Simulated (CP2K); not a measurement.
**PM6 run of BI3 (boron triiodide)**

Aim: the vertical ionisation energy of BI3 (boron triiodide) at PM6, from 2 runs. 

The results are computed with CP2K 2026.2.

9 further runs of the same task are left out: 4 that didn't finish, 5 set aside as unsound or not needed.

## 1. Starting point

BI3 has 4 atoms, charge 0, and is taken as a singlet. SMILES: `IB(I)I`. The shape is that of a PBE0-D4/def2-TZVP optimisation.

Bond lengths: I1–B2 2.110 Å, B2–I3 2.110 Å, B2–I4 2.110 Å. Angles: I1–B2–I3 120.0°, I1–B2–I4 120.0°, I3–B2–I4 120.0°.

## 2. A single-point energy at PM6

qs.inp

```
&FORCE_EVAL
 METHOD Quickstep
 &DFT
  &QS
   METHOD PM6
   EPS_DEFAULT 1.0E-10
   &SE
    &COULOMB
     CUTOFF [angstrom] 50
     RC_RANGE [angstrom] 0
    &END COULOMB
    &EXCHANGE
     CUTOFF [angstrom] 50
     RC_RANGE [angstrom] 0
    &END EXCHANGE
   &END SE
  &END QS
  &POISSON
   PERIODIC NONE
   POISSON_SOLVER ANALYTIC
  &END POISSON
  &SCF
   SCF_GUESS ATOMIC
   EPS_SCF 1.0E-06
   MAX_SCF 30
   &OT
    MINIMIZER DIIS
    PRECONDITIONER FULL_SINGLE_INVERSE
   &END OT
   &OUTER_SCF
    EPS_SCF 1.0E-06
    MAX_SCF 10
   &END OUTER_SCF
  &END SCF
  &PRINT
   &MOMENTS
    PERIODIC F
    REFERENCE COM
    MAX_MOMENT 1
   &END MOMENTS
   &MO_CUBES
    NLUMO 5
    NHOMO -1
    WRITE_CUBE F
   &END MO_CUBES
   &HIRSHFELD OFF
   &END HIRSHFELD
  &END PRINT
 &END DFT
 &SUBSYS
  &CELL
   ABC 19.2 18.3 19.2
   PERIODIC NONE
  &END CELL
  &COORD
   I      8.007350     8.729800    11.208050
   B      9.329750     9.009900     9.587350
   I     11.192650     8.018700     9.562150
   I      8.789350    10.281300     7.991950
  &END COORD
 &END SUBSYS
&END FORCE_EVAL

&GLOBAL
 PROJECT_NAME qs
 RUN_TYPE ENERGY
 PRINT_LEVEL MEDIUM
&END GLOBAL
```

Launch:

```sh
$ OMP_NUM_THREADS=1 cp2k.psmp -i qs.inp -o qs.out
```

Standard output:

```text
CP2K| version string:                                       CP2K version 2026.2
[...]
 GLOBAL| Method name                                                        CP2K
[...]
 GLOBAL| Run type                                                         ENERGY
[...]
                             - Atoms:                                          4
[...]
                             - Spherical basis functions:                     31
[...]
 Number of electrons:                                                         24
[...]
     1 OT DIIS     0.80E-01    0.0     0.18038078       -27.6905797603 -2.77E+01
[...]
     9 OT DIIS     0.80E-01    0.0     0.00000090       -29.4851325014 -5.43E-10
  *** SCF run converged in     9 steps ***
  Core-core repulsion energy [eV]:                            837.10931732366328
  Core Hamiltonian energy [eV]:                             -1302.14437112183964
  Two-electron integral energy [eV]:                         -674.59240951783420
  Electronic energy [eV]:                                   -1639.44057588075657
  Total energy [eV]:                                         -802.33125855709341
  Atomic reference energy [eV]:                               803.12696275967858
  Heat of formation [kcal/mol]:                                18.34937627757474
[...]
 SE_DIPOLE| Moment [Debye]         -0.00028057       0.00014575       0.00009029
 SE_DIPOLE| Derivative [a.u.]       0.00000000       0.00000000       0.00000000
 *** WARNING in qs_scf_post_se.F:140 :: Printing of MO cube files not ***
 *** implemented for Semi-Empirical method.                           ***
 ENERGY| Total FORCE_EVAL ( QS ) energy [hartree]            -29.485132501402724
[...]
```

Wall time 0.79 s (1 thread of Arm Neoverse N1, shared host); peak memory 0.33 GiB.

## 3. The doublet cation, same level

calc.inp

```
&GLOBAL
 PROJECT calc
 RUN_TYPE ENERGY
 PRINT_LEVEL MEDIUM
&END GLOBAL

&FORCE_EVAL
 METHOD QS
 &DFT
  CHARGE 1
  MULTIPLICITY 2
  LSD T
  &QS
   METHOD PM6
   EPS_DEFAULT 1.0E-10
   &SE
    &COULOMB
     CUTOFF [angstrom] 50
     RC_RANGE [angstrom] 0
    &END COULOMB
    &EXCHANGE
     CUTOFF [angstrom] 50
     RC_RANGE [angstrom] 0
    &END EXCHANGE
   &END SE
  &END QS
  &POISSON
   PERIODIC NONE
   POISSON_SOLVER ANALYTIC
  &END POISSON
  &SCF
   SCF_GUESS ATOMIC
   EPS_SCF 1.0E-06
   MAX_SCF 30
   &OT ON
    MINIMIZER DIIS
    PRECONDITIONER FULL_SINGLE_INVERSE
   &END OT
   &OUTER_SCF
    EPS_SCF 1.0E-06
    MAX_SCF 10
   &END OUTER_SCF
  &END SCF
  &PRINT
   &MOMENTS
    PERIODIC F
    REFERENCE COM
    MAX_MOMENT 1
   &END MOMENTS
   &MO_CUBES
    NLUMO 5
    NHOMO -1
    WRITE_CUBE F
   &END MO_CUBES
   &HIRSHFELD OFF
   &END HIRSHFELD
  &END PRINT
 &END DFT
 &SUBSYS
  &CELL
   ABC [angstrom] 19.2 18.3 19.2
   PERIODIC NONE
  &END CELL
  &COORD
   I      8.007350     8.729800    11.208050
   B      9.329750     9.009900     9.587350
   I     11.192650     8.018700     9.562150
   I      8.789350    10.281300     7.991950
  &END COORD
 &END SUBSYS
&END FORCE_EVAL
```

Launch:

```sh
$ OMP_NUM_THREADS=1 cp2k.psmp -i calc.inp -o calc.out
```

Standard output:

```text
CP2K| version string:                                       CP2K version 2026.2
[...]
 GLOBAL| Method name                                                        CP2K
[...]
 GLOBAL| Run type                                                         ENERGY
[...]
                             - Atoms:                                          4
[...]
                             - Spherical basis functions:                     31
[...]
 Number of electrons:                                                         12
[...]
     1 OT DIIS     0.80E-01    0.0     0.09828251       -27.2986454026 -2.73E+01
[...]
    20 OT DIIS     0.80E-01    0.0     0.00000088       -29.1391893035 -1.48E-08
  *** SCF run converged in    20 steps ***
  Core-core repulsion energy [eV]:                            837.10931732366328
  Core Hamiltonian energy [eV]:                             -1245.67903023015242
  Two-electron integral energy [eV]:                         -768.69590500094398
  Electronic energy [eV]:                                   -1630.02698273062424
  Total energy [eV]:                                         -792.91766540696119
  Atomic reference energy [eV]:                               803.12696275967858
  Heat of formation [kcal/mol]:                               235.43200858565200
[...]
 SE_DIPOLE| Moment [Debye]          0.98864094      -2.10262574       2.55514565
 SE_DIPOLE| Derivative [a.u.]       0.00000000       0.00000000       0.00000000
 *** WARNING in qs_scf_post_se.F:140 :: Printing of MO cube files not ***
 *** implemented for Semi-Empirical method.                           ***
 ENERGY| Total FORCE_EVAL ( QS ) energy [hartree]            -29.139189303520705
[...]
```

Run time: 4.5 s. Hardware: 1 thread of Arm Neoverse N1, shared host; peak memory 0.33 GiB.

## 4. Summary of results

Level: PM6.

| quantity | value |
| --- | --- |
| singlet BI3: total energy | -29.48513 Eh |
| singlet BI3: dipole moment | 0.00 D |
| singlet BI3: heat of formation | 18.3 kcal/mol |
| doublet cation: total energy | -29.13919 Eh |
| doublet cation: heat of formation | 235.4 kcal/mol |
| vertical ionisation energy (to the doublet cation) | 9.414 eV |

The vertical ionisation energy comes to 9.41 eV (908 kJ/mol).
